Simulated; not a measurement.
**The first electron to leave Mc⁵⁺**

Mc⁵⁺ stands in [Rn] 5f14 6d10. From which sub-shell is an electron easiest to take? Each removal is a run of its own. The parent's configuration is the lowest that an earlier search found at this level.

Method: Dirac Kohn-Sham, PBE, spin-unpolarised, spherical densities, finite nucleus. Code: a radial shooting solver on a logarithmic mesh, Libxc functionals.

## 1. What is computed

```
element            : moscovium (Z = 115)
charge             : +5
electrons          : 110
configuration      : [Rn] 5f14 6d10
nuclear rms radius : 6.1036 fm
```

In the logs a row gives level, spin channel, occupation and eigenvalue; Etot, Ekin, Encl (electron-nucleus), Eh (Hartree) and Exc are energies, all in hartree; err is the last residual, it the number of iterations.

A shell typed twice in an input gives the lower j, then the higher j.

## 2. The parent, Mc⁵⁺

From an earlier run at this level the parent has E = -50974.116558 hartree and these outer levels (eV):

```csv
level,occupation,energy (eV)
5d5/2,6,-365.41
6s1/2,2,-226.87
6p1/2,2,-184.19
5f5/2,6,-167.28
5f7/2,8,-159.34
6p3/2,4,-126.46
6d3/2,4,-75.540
6d5/2,6,-70.154
```

## 3. Remove 6d5/2: [Rn] 5f14 6d(3/2: 4, 5/2: 5)

Settings of this run:

```text
Z 115
configuration [Rn] 5f14 6d4 6d5
relativity Dirac
functional pbe,pbe
spin unpolarised
j_filling energy
nucleus finite rms 6.1036 fm
c 137.035999084
```

What it wrote:

```text
1s1/2   1   2.0000       -7569.03572945
2s1/2   1   2.0000       -1560.73123126
2p1/2   1   2.0000       -1526.11297795
2p3/2   1   4.0000       -1061.28637428
3s1/2   1   2.0000        -422.82809662
3p1/2   1   2.0000        -404.78061755
3p3/2   1   4.0000        -291.86893579
3d3/2   1   4.0000        -262.54531072
3d5/2   1   6.0000        -243.95561062
4s1/2   1   2.0000        -124.35889029
4p1/2   1   2.0000        -115.26197540
4p3/2   1   4.0000         -82.80607706
4d3/2   1   4.0000         -68.45360762
4d5/2   1   6.0000         -63.37582087
4f5/2   1   6.0000         -44.58198454
4f7/2   1   8.0000         -43.07483047
5s1/2   1   2.0000         -35.11731985
5p1/2   1   2.0000         -30.95386152
5p3/2   1   4.0000         -21.48132225
5d3/2   1   4.0000         -15.36344503
5d5/2   1   6.0000         -14.04820426
5f5/2   1   6.0000          -6.76468866
5f7/2   1   8.0000          -6.47202596
6s1/2   1   2.0000          -8.94686660
6p1/2   1   2.0000          -7.37462471
6p3/2   1   4.0000          -5.23296960
6d3/2   1   4.0000          -3.33152621
6d5/2   1   5.0000          -3.12320193
Etot -50971.26764799799
Ekin 75146.55301563701
Encl -143067.66079612094
Eh 17690.57737321884
Exc -740.7372407329003
err 4.060343342543684e-09
it 15
```

E − E(parent) = 77.523 eV.

## 4. Remove 6d3/2: [Rn] 5f14 6d(3/2: 3, 5/2: 6)

Settings, as their differences from step 3:

```diff
@@ -1,3 +1,3 @@
 Z 115
-configuration [Rn] 5f14 6d4 6d5
+configuration [Rn] 5f14 6d3 6d6
 relativity Dirac
```

What it wrote:

```text
1s1/2   1   2.0000       -7569.06272743
2s1/2   1   2.0000       -1560.75652718
2p1/2   1   2.0000       -1526.13898467
2p3/2   1   4.0000       -1061.31138572
3s1/2   1   2.0000        -422.85091835
3p1/2   1   2.0000        -404.80358094
3p3/2   1   4.0000        -291.89161230
3d3/2   1   4.0000        -262.56805986
3d5/2   1   6.0000        -243.97822978
4s1/2   1   2.0000        -124.38099820
4p1/2   1   2.0000        -115.28411379
4p3/2   1   4.0000         -82.82807404
4d3/2   1   4.0000         -68.47560815
4d5/2   1   6.0000         -63.39776434
4f5/2   1   6.0000         -44.60387645
4f7/2   1   8.0000         -43.09670520
5s1/2   1   2.0000         -35.13868990
5p1/2   1   2.0000         -30.97524088
5p3/2   1   4.0000         -21.50262761
5d3/2   1   4.0000         -15.38464169
5d5/2   1   6.0000         -14.06931871
5f5/2   1   6.0000          -6.78515496
5f7/2   1   8.0000          -6.49237643
6s1/2   1   2.0000          -8.96528009
6p1/2   1   2.0000          -7.39229932
6p3/2   1   4.0000          -5.24730678
6d3/2   1   3.0000          -3.34290948
6d5/2   1   6.0000          -3.13370668
Etot -50971.05888425063
Ekin 75145.93081516097
Encl -143064.59189729136
Eh 17688.300780716912
Exc -740.6985828371566
err 3.6888588564468787e-09
it 15
```

E − E(parent) = 83.204 eV.

## 5. Remove 6p3/2: [Hg] 5f14 6p(1/2: 2, 3/2: 3) 6d10

Settings, as their differences from step 4:

```diff
@@ -1,3 +1,3 @@
 Z 115
-configuration [Rn] 5f14 6d3 6d6
+configuration [Hg] 5f14 6p2 6p3 6d10
 relativity Dirac
```

What it wrote:

```text
1s1/2   1   2.0000       -7569.16074339
2s1/2   1   2.0000       -1560.83720235
2p1/2   1   2.0000       -1526.22393308
2p3/2   1   4.0000       -1061.39076583
3s1/2   1   2.0000        -422.92761203
3p1/2   1   2.0000        -404.88071275
3p3/2   1   4.0000        -291.96833772
3d3/2   1   4.0000        -262.64378775
3d5/2   1   6.0000        -244.05392910
4s1/2   1   2.0000        -124.45779732
4p1/2   1   2.0000        -115.36102894
4p3/2   1   4.0000         -82.90473226
4d3/2   1   4.0000         -68.55206019
4d5/2   1   6.0000         -63.47413512
4f5/2   1   6.0000         -44.68025335
4f7/2   1   8.0000         -43.17307821
5s1/2   1   2.0000         -35.21358106
5p1/2   1   2.0000         -31.05012598
5p3/2   1   4.0000         -21.57652026
5d3/2   1   4.0000         -15.45775337
5d5/2   1   6.0000         -14.14184039
5f5/2   1   6.0000          -6.85445238
5f7/2   1   8.0000          -6.56108183
6s1/2   1   2.0000          -9.02422214
6p1/2   1   2.0000          -7.44824636
6p3/2   1   3.0000          -5.29052450
6d3/2   1   4.0000          -3.37599434
6d5/2   1   6.0000          -3.16387134
Etot -50969.14940037254
Ekin 75143.8517137183
Encl -143053.07162227662
Eh 17680.62438197124
Exc -740.5538737854522
err 2.915693203462515e-09
it 15
```

E − E(parent) = 135.16 eV.

## 6. Remove 5f7/2: [Rn] 5f(5/2: 6, 7/2: 7) 6d10

Settings, as their differences from step 5:

```diff
@@ -1,3 +1,3 @@
 Z 115
-configuration [Hg] 5f14 6p2 6p3 6d10
+configuration [Rn] 5f6 5f7 6d10
 relativity Dirac
```

What it wrote:

```text
1s1/2   1   2.0000       -7569.40178584
2s1/2   1   2.0000       -1561.11911345
2p1/2   1   2.0000       -1526.49368088
2p3/2   1   4.0000       -1061.67845812
3s1/2   1   2.0000        -423.25464595
3p1/2   1   2.0000        -405.20426008
3p3/2   1   4.0000        -292.29667620
3d3/2   1   4.0000        -262.97044450
3d5/2   1   6.0000        -244.38265322
4s1/2   1   2.0000        -124.77245673
4p1/2   1   2.0000        -115.67602892
4p3/2   1   4.0000         -83.21285392
4d3/2   1   4.0000         -68.86165985
4d5/2   1   6.0000         -63.78228602
4f5/2   1   6.0000         -44.99615030
4f7/2   1   8.0000         -43.48804367
5s1/2   1   2.0000         -35.49521933
5p1/2   1   2.0000         -31.32967047
5p3/2   1   4.0000         -21.82803181
5d3/2   1   4.0000         -15.69867890
5d5/2   1   6.0000         -14.37314800
5f5/2   1   6.0000          -7.05906202
5f7/2   1   7.0000          -6.76027173
6s1/2   1   2.0000          -9.14627964
6p1/2   1   2.0000          -7.55749506
6p3/2   1   4.0000          -5.35540165
6d3/2   1   4.0000          -3.41553970
6d5/2   1   6.0000          -3.19736733
Etot -50967.81192419628
Ekin 75145.22336899996
Encl -143026.55999349052
Eh 17653.593691279584
Exc -740.068990985302
err 1.8512677193937227e-09
it 15
```

E − E(parent) = 171.56 eV.

## 7. Ion rearranged (move 6d5/2 to 7s1/2 after a removal): [Rn] 5f14 6d(3/2: 4, 5/2: 4) 7s1

Settings, as their differences from step 6:

```diff
@@ -1,3 +1,3 @@
 Z 115
-configuration [Rn] 5f6 5f7 6d10
+configuration [Rn] 5f14 6d4 6d4 7s1
 relativity Dirac
```

What it wrote:

```text
1s1/2   1   2.0000       -7569.13654904
2s1/2   1   2.0000       -1560.84380600
2p1/2   1   2.0000       -1526.22390604
2p3/2   1   4.0000       -1061.39998593
3s1/2   1   2.0000        -422.93967686
3p1/2   1   2.0000        -404.89237797
3p3/2   1   4.0000        -291.98015805
3d3/2   1   4.0000        -262.65774656
3d5/2   1   6.0000        -244.06778441
4s1/2   1   2.0000        -124.46824148
4p1/2   1   2.0000        -115.37139994
4p3/2   1   4.0000         -82.91498832
4d3/2   1   4.0000         -68.56280935
4d5/2   1   6.0000         -63.48487549
4f5/2   1   6.0000         -44.69111649
4f7/2   1   8.0000         -43.18388046
5s1/2   1   2.0000         -35.22386783
5p1/2   1   2.0000         -31.06037246
5p3/2   1   4.0000         -21.58695134
5d3/2   1   4.0000         -15.46905968
5d5/2   1   6.0000         -14.15365503
5f5/2   1   6.0000          -6.86884880
5f7/2   1   8.0000          -6.57589709
6s1/2   1   2.0000          -9.04679536
6p1/2   1   2.0000          -7.47201993
6p3/2   1   4.0000          -5.31765165
6d3/2   1   4.0000          -3.40304534
6d5/2   1   4.0000          -3.19056740
7s1/2   1   1.0000          -2.93559403
Etot -50971.02347686966
Ekin 75148.90033698358
Encl -143058.58942266658
Eh 17679.19649684649
Exc -740.5308880331536
err 2.3023303012710283e-09
it 15
```

E − E(parent) = 84.167 eV.

## 8. Ion rearranged (move 6d5/2 to 7p1/2 after a removal): [Rn] 5f14 6d(3/2: 4, 5/2: 4) 7p(1/2: 1, 3/2: 0)

Settings, as their differences from step 7:

```diff
@@ -1,3 +1,3 @@
 Z 115
-configuration [Rn] 5f14 6d4 6d4 7s1
+configuration [Rn] 5f14 6d4 6d4 7p1 7p0
 relativity Dirac
```

What it wrote:

```text
1s1/2   1   2.0000       -7569.16879367
2s1/2   1   2.0000       -1560.87724097
2p1/2   1   2.0000       -1526.25687637
2p3/2   1   4.0000       -1061.43349562
3s1/2   1   2.0000        -422.97401854
3p1/2   1   2.0000        -404.92660698
3p3/2   1   4.0000        -292.01460499
3d3/2   1   4.0000        -262.69212901
3d5/2   1   6.0000        -244.10222551
4s1/2   1   2.0000        -124.50300306
4p1/2   1   2.0000        -115.40613985
4p3/2   1   4.0000         -82.94975049
4d3/2   1   4.0000         -68.59757864
4d5/2   1   6.0000         -63.51964767
4f5/2   1   6.0000         -44.72593164
4f7/2   1   8.0000         -43.21869847
5s1/2   1   2.0000         -35.25848324
5p1/2   1   2.0000         -31.09496438
5p3/2   1   4.0000         -21.62132168
5d3/2   1   4.0000         -15.50334736
5d5/2   1   6.0000         -14.18787093
5f5/2   1   6.0000          -6.90283102
5f7/2   1   8.0000          -6.60982496
6s1/2   1   2.0000          -9.08010571
6p1/2   1   2.0000          -7.50496507
6p3/2   1   4.0000          -5.34832912
6d3/2   1   4.0000          -3.43035481
6d5/2   1   4.0000          -3.21676375
7p1/2   1   1.0000          -2.48081790
7p3/2   1   0.0000          -2.03063924
Etot -50970.55011160419
Ekin 75148.05701099611
Encl -143053.67065608458
Eh 17675.5285871954
Exc -740.4650537111241
err 1.9896649204936026e-09
it 15
```

E − E(parent) = 97.048 eV.

## 9. All runs together

```csv
case,final configuration,Δ-SCF (eV),−ε of the level emptied (eV)
remove 6d5/2,"[Rn] 5f14 6d(3/2: 4, 5/2: 5)",77.523,70.154
remove 6d3/2,"[Rn] 5f14 6d(3/2: 3, 5/2: 6)",83.204,75.540
ion rearranged (move 6d5/2 to 7s1/2 after a removal),"[Rn] 5f14 6d(3/2: 4, 5/2: 4) 7s1",84.167,-
ion rearranged (move 6d5/2 to 7p1/2 after a removal),"[Rn] 5f14 6d(3/2: 4, 5/2: 4) 7p(1/2: 1, 3/2: 0)",97.048,-
remove 6p3/2,"[Hg] 5f14 6p(1/2: 2, 3/2: 3) 6d10",135.16,126.46
remove 5f7/2,"[Rn] 5f(5/2: 6, 7/2: 7) 6d10",171.56,159.34
```

What this shows: Removal from 6d5/2 costs least (77.523 eV), ahead of 6d3/2 (83.204 eV). 6d5/2 is also the highest occupied level of the parent.

Run times: 7 timed runs behind this took 0.27 to 0.28 s of wall time each (median 0.27 s), on one thread (processor not recorded).
